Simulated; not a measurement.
# ScBi: antiphase boundaries

Computed with an electronic-structure code (DFT PBE, scalar-relativistic, plane waves, PAW, unless a step's input says otherwise).

## Step 1: The structure to begin with

The structure is cubic, space group Fm-3m (No. 225). The conventional cell has a = 6.032 Å, b = 6.032 Å, c = 6.032 Å, α = 90.00°, β = 90.00°, γ = 90.00°. Sc (site symmetry m-3m) is surrounded by 6 Bi at 3.02 Å. Bi (site symmetry m-3m) is surrounded by 6 Sc at 3.02 Å.

As a file:

```xyz
2
Lattice="0.0000 3.0158 3.0158 3.0158 0.0000 3.0158 3.0158 3.0158 0.0000" Properties=species:S:1:pos:R:3 pbc="T T T"
Sc    3.0158    3.0158    3.0158
Bi    0.0000    0.0000    0.0000
```

It goes back to a database entry, which need not be the stable form.

This cell was relaxed beforehand with the same method: volume 27.43 Å³/atom, gap on the mesh none (metal).

## Step 2: The bulk in the plane's own cell

To let mesh errors cancel, the bulk is computed in a cell built on the (110) plane.

Contents of input.yaml:

```yaml
crystal:
  lattice:
    - [4.2649538736, 0.0, 0.0]
    - [0.0, 6.031555611, 0.0]
    - [0.0, 0.0, 4.2649538736]
  atoms:
    - { symbol: Bi, position: [0.0, 0.0, 0.0] }
    - { symbol: Bi, position: [0.5, 0.5, 0.5] }
    - { symbol: Sc, position: [0.0, 0.5, 0.0] }
    - { symbol: Sc, position: [0.5, 0.0, 0.5] }
basis:
  ecutwfc: 420
kpoints:
  mp_grid: { grid: [8, 6, 8] }
hamiltonian:
  xc: pbe
scf:
  occupations: { method: gaussian, width: 0.1 }
output:
  forces: true
  stress: true
  eigenvalues: true
```

Launch:

```console
$ dft run input.yaml --threads 2 --pin off --max-ram 5120MiB --backend cpu --events-out ev --progress --plain --runs-dir out
```

**Question.** How long does this run take on 2 threads of Intel Xeon Platinum 8375C at 2.90GHz (Ice Lake), shared host, and how much memory does it need?

About 3.9 s, with a peak of 0.54 GiB.
